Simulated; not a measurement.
**Ga2Pt: one candidate structure**

Aim: relax Ga2Pt from this start, MoSi2 (C11b) type (I4/mmm, No. 139), and see where it ends.

Program: an electronic-structure code. Level of theory: DFT PBE, scalar-relativistic, plane waves, PAW. These are calculated values, not measurements.

### Step 1. The structure to begin with

The structure is tetragonal, space group I4/mmm (No. 139). Conventional cell: a = 3.459 Å, b = 3.459 Å, c = 8.485 Å, α = 90.00°, β = 90.00°, γ = 90.00°. Ga (site symmetry 4mm) is surrounded by 5 Ga at 2.80 to 2.84 Å and 5 Pt at 2.82 to 2.84 Å. Around Pt (site symmetry 4/mmm) lie 10 Ga at 2.82 to 2.84 Å.

Coordinates:

```cif
data_structure
_symmetry_space_group_name_H-M 'P 1'
_symmetry_Int_Tables_number 1
_cell_length_a 4.8971
_cell_length_b 4.8971
_cell_length_c 4.8971
_cell_angle_alpha 138.639
_cell_angle_beta 138.639
_cell_angle_gamma 59.926
_cell_volume 50.76
loop_
_atom_site_label
_atom_site_type_symbol
_atom_site_fract_x
_atom_site_fract_y
_atom_site_fract_z
_atom_site_occupancy
Ga1 Ga 0.66500 0.66500 0.00000 1
Ga2 Ga 0.33500 0.33500 0.00000 1
Pt1 Pt 0.00000 0.00000 0.00000 1
```

### Step 2. A first look at the start

The input, input.yaml:

```yaml
crystal:
  lattice:
    - [-1.7294693761, 1.7294693761, 4.2426045633]
    - [1.7294693761, -1.7294693761, 4.2426045633]
    - [1.7294693761, 1.7294693761, -4.2426045633]
  atoms:
    - { symbol: Ga, position: [0.665, 0.665, 0.0] }
    - { symbol: Ga, position: [0.335, 0.335, 0.0] }
    - { symbol: Pt, position: [0.0, 0.0, 0.0] }
basis:
  ecutwfc: 420
kpoints:
  mp_grid: { grid: [8, 8, 8] }
hamiltonian:
  xc: pbe
scf:
  occupations: { method: gaussian, width: 0.1 }
  lower_state_search: "off"
output:
  forces: true
  stress: true
  eigenvalues: true
```

The run is started by

```
$ dft run input.yaml --threads 1 --pin off --max-ram 2560MiB --backend cpu --events-out ev --progress --plain --runs-dir out
```

Log, cut to the lines that bear on the results:

```text
[...]
SCF converged after 7 iterations
Free energy (F): -20090.153271 eV
[...]
E sigma→0 (E₀):  -20090.150039 eV
Entropy (-TS):   -0.006464 eV (-2.155 meV/atom)
Fermi energy:    14.409318 eV
[...]
--- Forces (eV/Å), atoms counted from 1 ---
  atom   1  Ga     0.00000000     0.00000000    -0.45081929
  atom   2  Ga     0.00000000     0.00000000     0.45081929
  atom   3  Pt    -0.00000000     0.00000000     0.00000000
[...]
--- Stress (GPa, compression-positive) ---
       -4.447336       0.000000       0.000000
        0.000000      -4.447336       0.000000
        0.000000       0.000000     -11.489786
  P = ⅓ Tr σ = -6.7948 GPa (-67.948 kbar)
--- Band table (eV; the first three rows and the last of 59) ---
  k-point 0: bands = ["-84.0485", "-38.3579", "-38.2398", "-38.2398", "-0.8159", "-0.7884", "-0.7112", "-0.6881", "-0.6878", "-0.6878", "-0.6436", "-0.6353", "-0.6353", "-0.5504", "3.0637", "9.1493", "10.4916", "10.9910", "10.9910", "11.9242", "12.1264", "15.4413", "18.0778", "18.7234", [...]
[...]
```

It took 2.4 s on 1 thread of Intel Xeon 6975P-C (Granite Rapids), shared host; peak memory 0.39 GiB.

Read-out: pressure -6.8 GPa, largest force 0.45 eV/Å, gap on this mesh none (metal). Stress or forces are large, so a loose relaxation on a coarse mesh comes first.

### Step 3. Rough relaxation on the coarse mesh

input.yaml, as its differences from that of step 2:

```diff
@@ -22 +22,6 @@
   eigenvalues: true
+relax:
+  adjacent_minimum: "off"
+  f_tol: 0.04
+  max_steps: 70
+  cell: { stress_tol: 0.4 }
```

The run is started by

```
$ dft run input.yaml --threads 1 --pin off --max-ram 2560MiB --backend cpu --events-out ev --progress --plain --runs-dir out
```

Log:

```text
Warning: RAYON_NUM_THREADS=1 ignored (pool sized by the plan → 1); use --threads N
basis.fft_grid_basis auto: the FFT boxes are laid along the combinations [[1, 0, 1], [0, 1, 1], [0, 0, 1]] of the cell's own vectors, 3.459, 3.459 and 4.897 Å long. The dense box has 24×24×36 points. Along the cell's own vectors, as sized, it would have 36×36×36, 2.25 times as many. Of the 16 symmetry operations that the crystal satisfies within crystal.symmetry.tolerance (time reversal apart; of a slab, those that keep its plane) the dense box along the cell's own vectors carries 16, and the one as laid loses 12 of those. basis.fft_grid_basis: typed keeps the cell's own vectors: state it where this run's energies or levels are differenced outside the engine with another run's, or held beside a run that keeps those vectors.
Engine: dft, x86_64-unknown-linux-gnu
Pseudopotentials: kind: paw
Pseudopotential: Ga, paw, valence charge 13, recommended cutoff 420 eV (normal), Ga.paw
Pseudopotential: Pt, paw, valence charge 18, recommended cutoff 420 eV (normal), Pt.paw
Functional definition: PBE
  parameter kappa = 0.804
  parameter beta = 0.06672455060314922
  exchange = pbe_x(kappa = kappa, mu = beta*pi^2/3)
  correlation = pbe_c(beta = beta)
Crystal: 3 atoms, lattice volume = 50.760 Å³
Basis set: ecut = 420 eV, 1015 PW (Γ), FFT grids on a1+a3, a2+a3, a3, exchange–correlation on 48×48×72 points (8 copies of the dense FFT grid, shifted against one another)
Bands: 27, of which v1, the nominal top of the filled ones, is band 22 counted from 1 (21 counted from 0)
Symmetry: 16 space group operations
Space group: I4/mmm (ITA 139), of the structure as read, at distance tolerance 3.7e-5 Å
k-points: 59 of 512
Non-local potential: Ga, projectors of the file, l = 0: 2, l = 1: 2, l = 2: 3, l = 3: 1
Non-local potential: Pt, projectors of the file, l = 0: 3, l = 1: 2, l = 2: 2, l = 3: 1
PAW form: soft (Blöchl's): semilocal exchange-correlation on the pseudo side does not see the compensation charge
PAW one-centre angular grid: Ga, 590 points (default); XC on 64 Gauss nodes
PAW one-centre angular grid: Pt, 590 points (default); XC on 64 Gauss nodes
Initial density: superposition of atomic densities (neutral atoms: chi_scale 0, normalization atom), corrected by the library's trained network
Initial wavefunctions: pseudopotential atomic-orbital guess
Functional: x = pbe(κ = 0.804, μ = 0.2195149727645171), c = pbe(β = 0.06672455060314922)
SCF iter   1: F=—  HF=-20090.152403 eV  |F-HF|=—  |Δ(HF+E_count)|=         —  Δρ=3.60e-3  dr2=4.51e-3  ethr=1.77e-3  ⟨swp⟩=5.4  Hψ=6038  notcnv=0
preconditioner: auto → Kerker (q_TF=auto, 2.664 Å⁻¹)  [metal: Δε(μ)=0.049 eV  Ē_g=14.243 eV  σ=0.100 eV  W_gap=0.27  n_scr=14 (ndim 8)  ℏωp=31.3 eV  f_vac=0.000  D(μ)=1.31/eV (n_scr^D=10)]
SCF iter   2: F=—  HF=-20090.153145 eV  |F-HF|=—  |Δ(HF+E_count)|=   7.42e-4  Δρ=1.82e-3  dr2=6.80e-4  ethr=1.02e-5  ⟨swp⟩=2.0  Hψ=2456  notcnv=0
SCF iter   3: F=—  HF=-20090.153265 eV  |F-HF|=—  |Δ(HF+E_count)|=   1.20e-4  Δρ=6.34e-4  dr2=1.42e-4  ethr=1.55e-6  ⟨swp⟩=1.0  Hψ=1548  notcnv=0
SCF iter   4: F=—  HF=-20090.153281 eV  |F-HF|=—  |Δ(HF+E_count)|=   1.64e-5  Δρ=1.51e-4  dr2=1.69e-5  ethr=3.22e-7  ⟨swp⟩=2.1  Hψ=2046  notcnv=0
SCF iter   5: F=—  HF=-20090.153273 eV  |F-HF|=—  |Δ(HF+E_count)|=   8.63e-6  Δρ=6.80e-5  dr2=2.48e-6  ethr=3.84e-8  ⟨swp⟩=2.0  Hψ=2474  notcnv=0
SCF iter   6: F=—  HF=-20090.153271 eV  |F-HF|=—  |Δ(HF+E_count)|=   2.15e-6  Δρ=2.20e-5  dr2=1.76e-7  ethr=5.64e-9  ⟨swp⟩=2.0  Hψ=2562  notcnv=0
SCF iter   7: F=-20090.153271 eV  HF=-20090.153271 eV  |F-HF|=1.80e-8  |Δ(HF+E_count)|=   4.10e-8  Δρ=5.92e-6  dr2=2.71e-8  ethr=2.27e-10  ⟨swp⟩=6.0  Hψ=6314  notcnv=0
SCF 1 converged in 7 iterations: F = -20090.153271 eV  dr2 = 2.71e-8
relax step   1: F+E_penalty+E_count = -20090.15327052 eV  Δ(F+E_penalty+E_count) = +0.000e0 eV  max|allowed force component| = 4.508e-1 eV/Å  Δτ_max = 0.0000 Å  P = -6.795 GPa  Ω = 50.760 Å³  (7 SCF iters, dr2 threshold 1.00e-7 eV, accepted)
Crystal: 3 atoms, lattice volume = 46.837 Å³
Basis set: ecut = 420 eV, 901 PW (Γ), FFT grids on a1+a3, a2+a3, a3, exchange–correlation on 48×48×72 points (8 copies of the dense FFT grid, shifted against one another)
Initial density: handed on by an earlier stage of this run
Initial wavefunctions: those handed on with the density
iter 1 solved again at ethr=2.20e-4 eV; its pass at ethr=3.10e-3 eV (dr2=9.69e-2 eV) is discarded
SCF iter   1: F=—  HF=-20090.302543 eV  |F-HF|=—  |Δ(HF+E_count)|=         —  Δρ=1.35e-2  dr2=9.65e-2  ethr=2.20e-4  ⟨swp⟩=1.2  Hψ=9023  notcnv=0
preconditioner: auto → Kerker (q_TF=auto, 2.700 Å⁻¹)  [metal: Δε(μ)=0.052 eV  Ē_g=14.788 eV  σ=0.100 eV  W_gap=0.28  n_scr=14 (ndim 8)  ℏωp=32.6 eV  f_vac=0.000  D(μ)=0.67/eV (n_scr^D=2)]
SCF iter   2: F=—  HF=-20090.283390 eV  |F-HF|=—  |Δ(HF+E_count)|=   1.92e-2  Δρ=5.17e-3  dr2=6.75e-3  ethr=2.19e-4  ⟨swp⟩=2.0  Hψ=2094  notcnv=0
SCF iter   3: F=—  HF=-20090.282670 eV  |F-HF|=—  |Δ(HF+E_count)|=   7.20e-4  Δρ=2.25e-3  dr2=1.05e-3  ethr=1.53e-5  ⟨swp⟩=2.4  Hψ=2783  notcnv=0
SCF iter   4: F=—  HF=-20090.282806 eV  |F-HF|=—  |Δ(HF+E_count)|=   1.36e-4  Δρ=5.72e-4  dr2=1.05e-4  ethr=2.39e-6  ⟨swp⟩=2.3  Hψ=2819  notcnv=0
SCF iter   5: F=—  HF=-20090.282697 eV  |F-HF|=—  |Δ(HF+E_count)|=   1.09e-4  Δρ=2.35e-4  dr2=1.98e-5  ethr=2.38e-7  ⟨swp⟩=2.3  Hψ=2867  notcnv=0
SCF iter   6: F=—  HF=-20090.282695 eV  |F-HF|=—  |Δ(HF+E_count)|=   2.81e-6  Δρ=4.04e-5  dr2=8.38e-7  ethr=4.51e-8  ⟨swp⟩=2.5  Hψ=2859  notcnv=0
SCF iter   7: F=-20090.282694 eV  HF=-20090.282694 eV  |F-HF|=1.66e-8  |Δ(HF+E_count)|=   8.63e-8  Δρ=8.33e-6  dr2=3.48e-8  ethr=6.82e-10  ⟨swp⟩=6.5  Hψ=7666  notcnv=0
SCF 2 converged in 7 iterations: F = -20090.282694 eV  dr2 = 3.48e-8
relax step   2: F+E_penalty+E_count = -20090.28269445 eV  Δ(F+E_penalty+E_count) = -1.294e-1 eV  max|allowed force component| = 2.614e-1 eV/Å  Δτ_max = 0.0439 Å  P = +2.009 GPa  Ω = 46.837 Å³  energy of the carried Pulay correction = +1.698e-3 eV  (7 SCF iters, dr2 threshold 3.00e-7 eV, accepted)
Crystal: 3 atoms, lattice volume = 47.515 Å³
Basis set: ecut = 420 eV, 925 PW (Γ), FFT grids on a1+a3, a2+a3, a3, exchange–correlation on 48×48×72 points (8 copies of the dense FFT grid, shifted against one another)
iter 1 solved again at ethr=7.86e-6 eV; its pass at ethr=3.10e-3 eV (dr2=3.46e-3 eV) is discarded
SCF iter   1: F=—  HF=-20090.307313 eV  |F-HF|=—  |Δ(HF+E_count)|=         —  Δρ=2.60e-3  dr2=3.52e-3  ethr=7.86e-6  ⟨swp⟩=2.0  Hψ=9687  notcnv=0
preconditioner: auto → Kerker (q_TF=auto, 2.694 Å⁻¹)  [metal: Δε(μ)=0.049 eV  Ē_g=14.696 eV  σ=0.100 eV  W_gap=0.27  n_scr=14 (ndim 8)  ℏωp=32.3 eV  f_vac=0.000  D(μ)=0.53/eV (n_scr^D=0)]
SCF iter   2: F=—  HF=-20090.306724 eV  |F-HF|=—  |Δ(HF+E_count)|=   5.88e-4  Δρ=1.24e-3  dr2=5.33e-4  ethr=7.86e-6  ⟨swp⟩=1.8  Hψ=1711  notcnv=0
SCF iter   3: F=—  HF=-20090.306690 eV  |F-HF|=—  |Δ(HF+E_count)|=   3.44e-5  Δρ=4.77e-4  dr2=7.91e-5  ethr=1.21e-6  ⟨swp⟩=2.9  Hψ=2649  notcnv=0
SCF iter   4: F=—  HF=-20090.306685 eV  |F-HF|=—  |Δ(HF+E_count)|=   5.00e-6  Δρ=1.95e-4  dr2=1.81e-5  ethr=1.80e-7  ⟨swp⟩=2.0  Hψ=2828  notcnv=0
SCF iter   5: F=—  HF=-20090.306676 eV  |F-HF|=—  |Δ(HF+E_count)|=   9.52e-6  Δρ=7.97e-5  dr2=3.24e-6  ethr=4.11e-8  ⟨swp⟩=2.9  Hψ=3146  notcnv=0
SCF iter   6: F=—  HF=-20090.306675 eV  |F-HF|=—  |Δ(HF+E_count)|=   3.93e-7  Δρ=4.22e-5  dr2=1.11e-6  ethr=7.37e-9  ⟨swp⟩=2.0  Hψ=2819  notcnv=0
SCF iter   7: F=-20090.306675 eV  HF=-20090.306675 eV  |F-HF|=2.52e-9  |Δ(HF+E_count)|=   2.30e-7  Δρ=6.42e-6  dr2=1.81e-8  ethr=6.82e-10  ⟨swp⟩=3.9  Hψ=7774  notcnv=0
SCF 3 converged in 7 iterations: F = -20090.306675 eV  dr2 = 1.81e-8
relax step   3: F+E_penalty+E_count = -20090.30667490 eV  Δ(F+E_penalty+E_count) = -2.398e-2 eV  max|allowed force component| = 1.922e-1 eV/Å  Δτ_max = 0.0087 Å  P = +0.274 GPa  Ω = 47.515 Å³  energy of the carried Pulay correction = +1.395e-3 eV  (7 SCF iters, dr2 threshold 3.00e-7 eV, accepted)
Crystal: 3 atoms, lattice volume = 47.545 Å³
Basis set: ecut = 420 eV, 917 PW (Γ), FFT grids on a1+a3, a2+a3, a3, exchange–correlation on 48×48×72 points (8 copies of the dense FFT grid, shifted against one another)
iter 1 solved again at ethr=2.87e-6 eV; its pass at ethr=3.10e-3 eV (dr2=1.26e-3 eV) is discarded
SCF iter   1: F=—  HF=-20090.311246 eV  |F-HF|=—  |Δ(HF+E_count)|=         —  Δρ=2.78e-3  dr2=1.29e-3  ethr=2.87e-6  ⟨swp⟩=2.1  Hψ=9658  notcnv=0
preconditioner: auto → Kerker (q_TF=auto, 2.693 Å⁻¹)  [metal: Δε(μ)=0.115 eV  Ē_g=14.709 eV  σ=0.100 eV  W_gap=0.50  n_scr=14 (ndim 8)  ℏωp=32.3 eV  f_vac=0.000  D(μ)=0.46/eV (n_scr^D=0)]
SCF iter   2: F=—  HF=-20090.311027 eV  |F-HF|=—  |Δ(HF+E_count)|=   2.18e-4  Δρ=1.42e-3  dr2=3.78e-4  ethr=2.87e-6  ⟨swp⟩=2.0  Hψ=2427  notcnv=0
SCF iter   3: F=—  HF=-20090.310994 eV  |F-HF|=—  |Δ(HF+E_count)|=   3.30e-5  Δρ=1.53e-4  dr2=1.24e-5  ethr=8.59e-7  ⟨swp⟩=2.0  Hψ=2548  notcnv=0
SCF iter   4: F=—  HF=-20090.311000 eV  |F-HF|=—  |Δ(HF+E_count)|=   6.03e-6  Δρ=6.68e-5  dr2=2.49e-6  ethr=2.82e-8  ⟨swp⟩=2.0  Hψ=2746  notcnv=0
SCF iter   5: F=—  HF=-20090.311000 eV  |F-HF|=—  |Δ(HF+E_count)|=   4.85e-7  Δρ=2.24e-5  dr2=2.50e-7  ethr=6.82e-10  ⟨swp⟩=5.2  Hψ=9281  notcnv=0
SCF iter   6: F=-20090.311000 eV  HF=-20090.311000 eV  |F-HF|=1.16e-7  |Δ(HF+E_count)|=   1.29e-7  Δρ=1.18e-5  dr2=7.13e-8  ethr=5.67e-10  ⟨swp⟩=6.5  Hψ=7739  notcnv=0
SCF 4 converged in 6 iterations: F = -20090.311000 eV  dr2 = 7.13e-8
relax step   4: F+E_penalty+E_count = -20090.31099972 eV  Δ(F+E_penalty+E_count) = -4.325e-3 eV  max|allowed force component| = 5.435e-2 eV/Å  Δτ_max = 0.0197 Å  P = +0.366 GPa  Ω = 47.545 Å³  energy of the carried Pulay correction = +1.381e-3 eV  (6 SCF iters, dr2 threshold 3.00e-7 eV, accepted)
Crystal: 3 atoms, lattice volume = 47.694 Å³
iter 1 solved again at ethr=3.29e-7 eV; its pass at ethr=3.10e-3 eV (dr2=1.45e-4 eV) is discarded
SCF iter   1: F=—  HF=-20090.311373 eV  |F-HF|=—  |Δ(HF+E_count)|=         —  Δρ=6.70e-4  dr2=1.67e-4  ethr=3.29e-7  ⟨swp⟩=3.0  Hψ=9361  notcnv=0
preconditioner: auto → Kerker (q_TF=auto, 2.692 Å⁻¹)  [metal: Δε(μ)=0.095 eV  Ē_g=14.689 eV  σ=0.100 eV  W_gap=0.45  n_scr=14 (ndim 8)  ℏωp=32.3 eV  f_vac=0.000  D(μ)=0.48/eV (n_scr^D=0)]
SCF iter   2: F=—  HF=-20090.311340 eV  |F-HF|=—  |Δ(HF+E_count)|=   3.31e-5  Δρ=3.20e-4  dr2=2.76e-5  ethr=3.29e-7  ⟨swp⟩=2.0  Hψ=1758  notcnv=0
SCF iter   3: F=—  HF=-20090.311338 eV  |F-HF|=—  |Δ(HF+E_count)|=   2.17e-6  Δρ=8.69e-5  dr2=3.06e-6  ethr=6.26e-8  ⟨swp⟩=2.0  Hψ=2351  notcnv=0
SCF iter   4: F=—  HF=-20090.311338 eV  |F-HF|=—  |Δ(HF+E_count)|=   2.67e-7  Δρ=2.64e-5  dr2=3.14e-7  ethr=6.96e-9  ⟨swp⟩=2.0  Hψ=2808  notcnv=0
SCF iter   5: F=-20090.311338 eV  HF=-20090.311338 eV  |F-HF|=1.52e-7  |Δ(HF+E_count)|=   8.01e-8  Δρ=1.42e-5  dr2=8.70e-8  ethr=6.82e-10  ⟨swp⟩=6.5  Hψ=8309  notcnv=0
SCF 5 converged in 5 iterations: F = -20090.311338 eV  dr2 = 8.70e-8
relax step   5: F+E_penalty+E_count = -20090.31133814 eV  Δ(F+E_penalty+E_count) = -3.384e-4 eV  max|allowed force component| = 6.928e-3 eV/Å  Δτ_max = 0.0039 Å  P = -0.093 GPa  Ω = 47.694 Å³  energy of the carried Pulay correction = +1.315e-3 eV  (5 SCF iters, dr2 threshold 3.00e-7 eV, accepted)
Basis set: ecut = 420 eV, 925 PW (Γ), FFT grids on a1+a3, a2+a3, a3, exchange–correlation on 48×48×64 points (8 copies of the dense FFT grid, shifted against one another)
Initial wavefunctions: pseudopotential atomic-orbital guess (no wavefunctions were taken with the density)
iter 1 solved again at ethr=1.52e-8 eV; its pass at ethr=3.10e-3 eV (dr2=6.69e-6 eV) is discarded
SCF iter   1: F=—  HF=-20090.309932 eV  |F-HF|=—  |Δ(HF+E_count)|=         —  Δρ=1.80e-4  dr2=3.39e-6  ethr=1.52e-8  ⟨swp⟩=3.0  Hψ=10714  notcnv=0
preconditioner: auto → Kerker (q_TF=auto, 2.692 Å⁻¹)  [metal: Δε(μ)=0.096 eV  Ē_g=14.688 eV  σ=0.100 eV  W_gap=0.45  n_scr=14 (ndim 8)  ℏωp=32.3 eV  f_vac=0.000  D(μ)=0.47/eV (n_scr^D=0)]
SCF iter   2: F=—  HF=-20090.309934 eV  |F-HF|=—  |Δ(HF+E_count)|=   1.99e-6  Δρ=1.23e-4  dr2=2.44e-6  ethr=7.69e-9  ⟨swp⟩=2.0  Hψ=2183  notcnv=0
SCF iter   3: F=—  HF=-20090.309935 eV  |F-HF|=—  |Δ(HF+E_count)|=   5.41e-7  Δρ=2.45e-5  dr2=9.71e-8  ethr=5.54e-9  ⟨swp⟩=2.0  Hψ=2490  notcnv=0
SCF iter   4: F=—  HF=-20090.309935 eV  |F-HF|=—  |Δ(HF+E_count)|=   2.42e-7  Δρ=7.92e-6  dr2=2.39e-8  ethr=2.21e-10  ⟨swp⟩=2.0  Hψ=2882  notcnv=0
SCF iter   5: F=—  HF=-20090.309935 eV  |F-HF|=—  |Δ(HF+E_count)|=   1.44e-8  Δρ=2.56e-6  dr2=3.08e-9  ethr=5.43e-11  ⟨swp⟩=2.0  Hψ=2540  notcnv=0
SCF iter   6: F=-20090.309935 eV  HF=-20090.309935 eV  |F-HF|=1.82e-10  |Δ(HF+E_count)|=  8.37e-10  Δρ=7.86e-7  dr2=3.47e-10  ethr=4.36e-12  ⟨swp⟩=4.0  Hψ=5519  notcnv=0
SCF 6 converged in 6 iterations: F = -20090.309935 eV  dr2 = 3.47e-10
relax step   6: F+E_penalty+E_count = -20090.30993458 eV  Δ(F+E_penalty+E_count) = +1.404e-3 eV  max|allowed force component| = 7.104e-3 eV/Å  Δτ_max = 0.0000 Å  P = -0.088 GPa  Ω = 47.694 Å³  stress off target by 2.08e-1 GPa  SCF on the basis re-selected at this cell (its energy is not comparable with the rows above)  (6 SCF iters)
basis re-selected at this cell: Δ(F+E_penalty+E_count) = +1.404e-3 eV, ΔP = +0.005 GPa vs the last step (what re-selecting the basis moved, of the pressure what is left beyond the Pulay correction that the steps carried, after the strain that the cell walked since its last selection, with what the two solves' SCF thresholds leave and, on support functions, any second-order correction that the steps lacked; it is no measure of the basis error at this ecutwfc). The dense FFT grid was sized anew with the basis: this SCF ran on 24×24×32 points, the steps before it on 24×24×36, so part of this shift can come from that change (see relax.cell in the input reference). This SCF's stress stands 2.08e-1 GPa from its target on what of the cell is left free (relax.cell.stress_tol is 4.00e-1 GPa) and its largest allowed force component is 7.10e-3 eV/Å (relax.f_tol is 4.00e-2 eV/Å): within both
SCF converged after 6 iterations
Free energy (F): -20090.309935 eV
Harris-Foulkes:  -20090.309935 eV  (|F-HF|=1.82e-10)
Internal energy: -20090.307567 eV  (E = F + TS)
E sigma→0 (E₀):  -20090.308751 eV
Entropy (-TS):   -0.002368 eV (-0.789 meV/atom)
Fermi energy:    15.563007 eV
--- Per-component energies (eV) ---
  E_band       = -202.582866
  E_kinetic    = 870.057051
  E_local      = -4992.496063  (includes V_loc(G=0)·N_el)
  E_nonlocal   = 1048.925790
  E_hartree    = 2201.433046
  E_xc         = -400.823737
  E_vxc        = -420.017287  (∫ρ·V_xc dr)
  E_paw        = -13432.110876  (= ΣΔE_a)
  E_vpaw       = -1111.918432  (= ΣTr[D̂ρ^β])
  E_aug_tail   = -0.000040  (compensation charges beyond the density's cutoff)
  E_ewald      = -5385.292737
  E_smearing   = -0.002368  (= −TS)
  E_closure    = 0.000000  (closes the sum)
  Σ components = -20090.309935   (vs F -20090.309935, Δ=0.00e0)
--- Forces (eV/Å), atoms counted from 1 ---
  atom   1  Ga     0.00000000     0.00000000    -0.00710433
  atom   2  Ga    -0.00000000    -0.00000000     0.00710433
  atom   3  Pt     0.00000000     0.00000000     0.00000000
  max |Σ_I F_I| component: 2.08e-17 eV/Å
--- Stress (GPa, compression-positive) ---
       -0.027676       0.000000      -0.000000
        0.000000      -0.027676      -0.000000
        0.000000       0.000000      -0.207759
  P = ⅓ Tr σ = -0.0877 GPa (-0.877 kbar)
--- Band table (eV; the first three rows and the last of 59) ---
  k-point 0: bands = ["-83.0971", "-37.4234", "-37.2851", "-37.2851", "0.2892", "0.2913", "0.3066", "0.4357", "0.4357", "0.4558", "0.4558", "0.4670", "0.4681", "0.5737", "3.7136", "9.9852", "11.4309", "11.7583", "11.7583", "12.7977", "14.3157", "17.6302", "19.0407", "19.9048", "19.9048", "20.2093", "20.2093"]
  k-point 1: bands = ["-83.0970", "-37.4230", "-37.2874", "-37.2873", "0.2630", "0.3074", "0.3130", "0.4138", "0.4154", "0.4333", "0.4563", "0.4896", "0.4941", "0.5928", "4.1391", "10.2519", "11.3959", "11.4807", "11.5704", "12.4130", "15.2670", "16.8296", "17.3367", "18.3041", "18.8965", "19.3375", "22.7255"]
  k-point 2: bands = ["-83.0968", "-37.4222", "-37.2930", "-37.2928", "0.2080", "0.3141", "0.3641", "0.3778", "0.3990", "0.4139", "0.4623", "0.5053", "0.5113", "0.6282", "5.3663", "10.5970", "10.8265", "11.0685", "11.6545", "12.0257", "14.6055", "16.6543", "17.2669", "17.8495", "17.8640", "18.4138", "20.6129"]
  k-point 58: bands = ["-83.0971", "-37.4241", "-37.2851", "-37.2851", "0.1435", "0.2471", "0.3215", "0.3215", "0.3250", "0.5051", "0.5403", "0.5756", "0.5756", "0.6108", "6.1983", "6.3818", "11.3432", "11.8789", "12.4400", "12.4400", "12.8037", "16.0976", "16.0976", "18.9128", "22.8975", "23.7748", "25.2411"]
--- Relaxed structure (5 steps of the walk, 5 accepted, 1 SCFs on fresh bases) ---
  F+E_penalty+E_count = -20090.30993458 eV   max|allowed force component| = 7.104e-3 eV/Å   (the final SCF, on the basis selected at the relaxed cell)
  cell:  # Å, volume = 47.6938 Å³
    - [-1.7359692063046588, 1.7359692063046588, 3.956557864422555]
    - [1.7359692063046588, -1.7359692063046588, 3.956557864422555]
    - [1.7359692063046588, 1.7359692063046588, -3.956557864422555]
  atoms:
    - { symbol: Ga, position: [0.6627102224424103, 0.6627102224424103, 2.0335216494662947e-35] }
    - { symbol: Ga, position: [0.33728977755758965, 0.33728977755758965, 1.1584589691809113e-35] }
    - { symbol: Pt, position: [-3.066612943937968e-19, -3.066612943937968e-19, -1.3049951532927827e-35] }
```

Run time: 20 s. Hardware: 1 thread of Intel Xeon 6975P-C (Granite Rapids), shared host; peak memory 0.4 GiB.

The steps of the relaxation:

```csv
step,energy from step 1 (eV/cell),largest force component (eV/Å),pressure (GPa),volume (Å³)
1,0.0000,0.4508,-6.79,50.76
2,-0.1294,0.2614,2.01,46.84
3,-0.1534,0.1922,0.27,47.51
4,-0.1577,0.0543,0.37,47.54
5,-0.1581,0.0069,-0.09,47.69
6,-0.1567,0.0071,-0.09,47.69
```

Step 1 is the start. Step 6 repeats the geometry before it on a plane-wave basis chosen anew for that cell, so its energy need not be comparable with the rows above.

Lengths and angles in the start's conventional setting:

|  | before | after | change |
| --- | --- | --- | --- |
| a (Å) | 3.459 | 3.472 | +0.4 % |
| b (Å) | 3.459 | 3.472 | +0.4 % |
| c (Å) | 8.485 | 7.913 | -6.7 % |
| volume (Å³/atom) | 16.92 | 15.90 | -6.0 % |
| shortest distance (Å) | 2.800 | 2.575 | -8.0 % |
| space group (0.01 Å) | I4/mmm | I4/mmm | same |

Forces and stress were held to the start's 16 operations: a distortion of lower symmetry was not tested.

[end of part 1 of 2]
